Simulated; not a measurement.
**An O vacancy in spinel ZnAl2O4, 55 atoms, charge +2**

Wanted: path and barrier of the jump (PBEsol and HSE06).

All numbers are computed with an electronic-structure code (PAW, plane waves).

**1. Starting point**

55 atoms (8 Zn, 16 Al, 31 O); a = 8.091 Å, b = 8.091 Å, c = 8.091 Å, α = 90.00°, β = 90.00°, γ = 90.00°. All atoms were shaken off their sites by about 0.02 Å along each axis. Defect site 1: (0.486, 0.486, 0.264).

Steps to follow: (2) PBEsol relaxation at the single k point (¼, ¼, ¼), on 1 × NVIDIA GB200 with 8 threads of Arm Neoverse-V2; (3) HSE06 single point at the single k point (¼, ¼, ¼), on 1 × NVIDIA GB200 with 8 threads of Arm Neoverse-V2; (4) PBEsol band at the single k point (¼, ¼, ¼), on 1 × NVIDIA GB200 with 8 threads of Arm Neoverse-V2; (5) HSE06 single point at the single k point (¼, ¼, ¼), on 1 × NVIDIA GB200 with 8 threads of Arm Neoverse-V2.

**2. Relaxing the atoms with PBEsol**

Input file in.yaml:

```yaml
crystal:
  lattice:
    - [8.090807, 0.000000, 0.000000]
    - [0.000000, 8.090807, 0.000000]
    - [0.000000, 0.000000, 8.090807]
  atoms:
    - { symbol: Zn, position: [0.871768, 0.374620, 0.375941] }
    - { symbol: Zn, position: [0.379144, 0.878384, 0.374243] }
    - { symbol: Zn, position: [0.371646, 0.373892, 0.876804] }
    - { symbol: Zn, position: [0.121485, 0.122380, 0.124177] }
    - { symbol: Zn, position: [0.877292, 0.874539, 0.880909] }
    - { symbol: Zn, position: [0.626428, 0.625922, 0.123024] }
    - { symbol: Zn, position: [0.624558, 0.122761, 0.619985] }
    - { symbol: Zn, position: [0.127353, 0.628197, 0.629553] }
    - { symbol: Al, position: [0.500584, 0.999851, 0.999319] }
    - { symbol: Al, position: [0.744570, 0.245220, 0.997685] }
    - { symbol: Al, position: [0.752435, 0.002347, 0.247528] }
    - { symbol: Al, position: [0.001795, 0.501085, 0.003011] }
    - { symbol: Al, position: [0.253133, 0.747679, 0.999882] }
    - { symbol: Al, position: [0.001792, 0.999157, 0.498547] }
    - { symbol: Al, position: [0.504206, 0.499580, 0.500386] }
    - { symbol: Al, position: [0.251540, 0.249327, 0.502165] }
    - { symbol: Al, position: [0.248221, 0.499874, 0.258099] }
    - { symbol: Al, position: [0.501500, 0.250996, 0.248252] }
    - { symbol: Al, position: [0.750758, 0.751406, 0.497275] }
    - { symbol: Al, position: [0.251262, 0.997882, 0.749625] }
    - { symbol: Al, position: [0.755308, 0.501501, 0.745869] }
    - { symbol: Al, position: [0.999606, 0.749664, 0.248911] }
    - { symbol: Al, position: [0.000476, 0.249203, 0.752860] }
    - { symbol: Al, position: [0.497854, 0.749185, 0.745890] }
    - { symbol: O, position: [0.515122, 0.014666, 0.235687] }
    - { symbol: O, position: [0.732595, 0.235350, 0.239194] }
    - { symbol: O, position: [0.514496, 0.236288, 0.012634] }
    - { symbol: O, position: [0.733749, 0.015356, 0.012986] }
    - { symbol: O, position: [0.014302, 0.514389, 0.234630] }
    - { symbol: O, position: [0.238849, 0.735719, 0.239114] }
    - { symbol: O, position: [0.011053, 0.733473, 0.006540] }
    - { symbol: O, position: [0.235307, 0.510473, 0.010569] }
    - { symbol: O, position: [0.015060, 0.015355, 0.733563] }
    - { symbol: O, position: [0.232390, 0.234757, 0.736242] }
    - { symbol: O, position: [0.010729, 0.235810, 0.511232] }
    - { symbol: O, position: [0.236499, 0.015130, 0.514236] }
    - { symbol: O, position: [0.264918, 0.266616, 0.260434] }
    - { symbol: O, position: [0.484482, 0.262874, 0.482349] }
    - { symbol: O, position: [0.264227, 0.489375, 0.485711] }
    - { symbol: O, position: [0.515634, 0.516118, 0.731798] }
    - { symbol: O, position: [0.737807, 0.740412, 0.735620] }
    - { symbol: O, position: [0.513216, 0.734755, 0.515169] }
    - { symbol: O, position: [0.737359, 0.514500, 0.514584] }
    - { symbol: O, position: [0.764496, 0.761539, 0.265643] }
    - { symbol: O, position: [0.986038, 0.982993, 0.261394] }
    - { symbol: O, position: [0.978936, 0.763888, 0.490710] }
    - { symbol: O, position: [0.766390, 0.985306, 0.485316] }
    - { symbol: O, position: [0.764061, 0.265470, 0.767012] }
    - { symbol: O, position: [0.985643, 0.493330, 0.764156] }
    - { symbol: O, position: [0.982199, 0.262965, 0.986129] }
    - { symbol: O, position: [0.761275, 0.487713, 0.986039] }
    - { symbol: O, position: [0.260217, 0.763845, 0.765231] }
    - { symbol: O, position: [0.490211, 0.985278, 0.761820] }
    - { symbol: O, position: [0.481678, 0.764449, 0.982855] }
    - { symbol: O, position: [0.265253, 0.989435, 0.984105] }
  symmetry: { detect: false }
kpoints:
  mp_grid: { grid: [1, 1, 1], shift: [0.25, 0.25, 0.25] }
hamiltonian:
  xc: pbesol
total_charge: 2
scf:
  occupations: { method: fermi_dirac, width: 0.01 }
relax:
  f_tol: 0.03
  max_steps: 80
  escape_saddle: false
  adjacent_minimum: "off"
output:
  forces: true
  eigenvalues: true
  populations: true
  charged_corrections: { epsilon: 8.5 }
```

Command:

```
dft run in.yaml --threads 8 --pin off --max-ram 118750MiB --runs-dir r --events-out ev --progress --plain --backend cuda --devices 0, --max-vram 170GiB
```

From the report of the run (the log itself wasn't saved):

```csv
item,value
plane waves,10395
k points,1
bands,219
electrons,328
SCF iterations of the last step,7
free energy (eV),-52110.9937
E at zero smearing (eV),-52110.9937
Fermi energy (eV),8.932
largest force (eV/Å),0.013 on atom 14
monopole term (eV),1.188
```

Wall time 3.4 s (1 × NVIDIA GB200 with 8 threads of Arm Neoverse-V2, shared host); peak host memory 1.7 GiB.

Recorded steps of the relaxation:

```csv
accepted step,energy change (eV),largest force component (eV/Å),SCF cycles
1,0.000,4.022,9
2,-2.017,1.922,7
3,-2.818,0.375,7
4,-2.875,0.177,6
5,-2.888,0.039,6
6,-2.889,0.009,7
```

Largest shifts, less the median shift:

```csv
atom,shift (Å),dx,dy,dz
Zn6,0.442,0.257,0.258,-0.250
Al18,0.254,-0.024,-0.251,0.025
Al15,0.241,-0.045,-0.011,0.236
Al17,0.232,-0.226,-0.014,-0.054
O40,0.150,-0.014,-0.021,0.148
O25,0.123,-0.010,-0.122,0.004
Zn2,0.121,-0.064,-0.096,0.034
O29,0.117,-0.116,-0.008,0.012
```

Neighbours of the vacant site, before and after:

```csv
atom,before (Å),after (Å),own shift (Å)
Al15,1.922,2.153,0.240
Al18,1.910,2.156,0.252
Al17,1.928,2.158,0.236
Zn6,1.967,2.409,0.442
O38,2.527,2.428,0.114
O37,2.521,2.429,0.094
O39,2.538,2.430,0.110
O43,2.881,2.833,0.064
```

Top filled level 7.172 eV, lowest empty level 10.692 eV: 3.52 eV apart at the single k point (¼, ¼, ¼).

**3. HSE06 on the final geometry**

Input file in.yaml:

```yaml
crystal:
  lattice:
    - [8.090807, 0.000000, 0.000000]
    - [0.000000, 8.090807, 0.000000]
    - [0.000000, 0.000000, 8.090807]
  atoms:
    - { symbol: Zn, position: [0.866616, 0.371027, 0.378351] }
    - { symbol: Zn, position: [0.370807, 0.866778, 0.378314] }
    - { symbol: Zn, position: [0.370802, 0.370994, 0.882483] }
    - { symbol: Zn, position: [0.125434, 0.125749, 0.121800] }
    - { symbol: Zn, position: [0.878650, 0.878735, 0.870579] }
    - { symbol: Zn, position: [0.657816, 0.658076, 0.091967] }
    - { symbol: Zn, position: [0.627952, 0.125726, 0.624401] }
    - { symbol: Zn, position: [0.125442, 0.628253, 0.624431] }
    - { symbol: Al, position: [0.499295, 0.999121, 0.996767] }
    - { symbol: Al, position: [0.749884, 0.247756, 0.999595] }
    - { symbol: Al, position: [0.752731, 0.999197, 0.250201] }
    - { symbol: Al, position: [0.998880, 0.499539, 0.996774] }
    - { symbol: Al, position: [0.247551, 0.750092, 0.999639] }
    - { symbol: Al, position: [0.001305, 0.001517, 0.498655] }
    - { symbol: Al, position: [0.498248, 0.498499, 0.529431] }
    - { symbol: Al, position: [0.250605, 0.250804, 0.498934] }
    - { symbol: Al, position: [0.219949, 0.498455, 0.251276] }
    - { symbol: Al, position: [0.498206, 0.220229, 0.251225] }
    - { symbol: Al, position: [0.749956, 0.750180, 0.501975] }
    - { symbol: Al, position: [0.250816, 0.001531, 0.748221] }
    - { symbol: Al, position: [0.752714, 0.499580, 0.750590] }
    - { symbol: Al, position: [0.998935, 0.752938, 0.250182] }
    - { symbol: Al, position: [0.001277, 0.251068, 0.748200] }
    - { symbol: Al, position: [0.499305, 0.752960, 0.750582] }
    - { symbol: O, position: [0.513482, 0.999811, 0.236035] }
    - { symbol: O, position: [0.729438, 0.235394, 0.236577] }
    - { symbol: O, position: [0.512821, 0.235585, 0.019950] }
    - { symbol: O, position: [0.735470, 0.011720, 0.014029] }
    - { symbol: O, position: [0.999532, 0.513722, 0.235994] }
    - { symbol: O, position: [0.235110, 0.729691, 0.236553] }
    - { symbol: O, position: [0.011529, 0.735669, 0.014056] }
    - { symbol: O, position: [0.235356, 0.513028, 0.019921] }
    - { symbol: O, position: [0.016144, 0.016412, 0.733394] }
    - { symbol: O, position: [0.238886, 0.239134, 0.732514] }
    - { symbol: O, position: [0.016898, 0.239439, 0.510345] }
    - { symbol: O, position: [0.239215, 0.017107, 0.510343] }
    - { symbol: O, position: [0.273750, 0.273989, 0.258630] }
    - { symbol: O, position: [0.490829, 0.273764, 0.475923] }
    - { symbol: O, position: [0.273476, 0.491101, 0.475974] }
    - { symbol: O, position: [0.513537, 0.513788, 0.749897] }
    - { symbol: O, position: [0.735277, 0.735552, 0.737889] }
    - { symbol: O, position: [0.512885, 0.729870, 0.514153] }
    - { symbol: O, position: [0.729613, 0.513126, 0.514125] }
    - { symbol: O, position: [0.764113, 0.764329, 0.266142] }
    - { symbol: O, position: [0.987742, 0.987963, 0.262632] }
    - { symbol: O, position: [0.986064, 0.764171, 0.485151] }
    - { symbol: O, position: [0.763933, 0.986328, 0.485191] }
    - { symbol: O, position: [0.764127, 0.264746, 0.763541] }
    - { symbol: O, position: [0.987669, 0.487003, 0.761734] }
    - { symbol: O, position: [0.986007, 0.264536, 0.985524] }
    - { symbol: O, position: [0.763803, 0.483834, 0.985496] }
    - { symbol: O, position: [0.264481, 0.764384, 0.763592] }
    - { symbol: O, position: [0.486752, 0.987945, 0.761718] }
    - { symbol: O, position: [0.483545, 0.764068, 0.985482] }
    - { symbol: O, position: [0.264242, 0.986266, 0.985561] }
  symmetry: { detect: false }
kpoints:
  mp_grid: { grid: [1, 1, 1], shift: [0.25, 0.25, 0.25] }
hamiltonian:
  xc: hse06
total_charge: 2
scf:
  occupations: { method: fermi_dirac, width: 0.01 }
output:
  forces: true
  eigenvalues: true
  populations: true
  charged_corrections: { epsilon: 8.5 }
  eigenstates: { kpoints: [[0.25, 0.25, 0.25]], e_range: [-6.0, 6.0], localisation: true }
```

Command:

```
dft run in.yaml --threads 8 --pin off --max-ram 118750MiB --runs-dir r --events-out ev --progress --plain --backend cuda --devices 0, --max-vram 170GiB
```

From the report of the run (the log itself wasn't saved):

```csv
item,value
plane waves,10395
k points,1
bands,219
electrons,328
SCF iterations,17
outer exchange loops,2
free energy (eV),-52830.0889
E at zero smearing (eV),-52830.0889
Fermi energy (eV),8.585
largest force (eV/Å),0.306 on atom 29
monopole term (eV),1.188
```

Run time: 6.9 s. Hardware: 1 × NVIDIA GB200 with 8 threads of Arm Neoverse-V2, shared host; peak host memory 2.4 GiB.

At the single k point (¼, ¼, ¼) the filled levels end at 5.979 eV and the empty ones begin at 11.191 eV, a spacing of 5.21 eV.

The states next to the gap (eigenstates.tsv), from the top filled level:

```csv
level (eV),spin,filling,atoms sharing it,main element,its share,largest atom
-0.44,both,2.00,23.9,O,0.81,O34 (0.13)
-0.40,both,2.00,28.9,O,0.81,–
-0.29,both,2.00,22.3,O,0.82,O31 (0.12)
-0.29,both,2.00,18.1,O,0.81,O33 (0.15)
-0.21,both,2.00,27.9,O,0.83,–
-0.07,both,2.00,28.8,O,0.83,–
0.00,both,2.00,33.1,O,0.83,–
5.21,both,0.00,12.4,O,0.43,Zn6 (0.19)
```

The largest force by HSE06 is 0.31 eV/Å, on O29: the geometry is not this level's minimum.

[end of part 1 of 2]
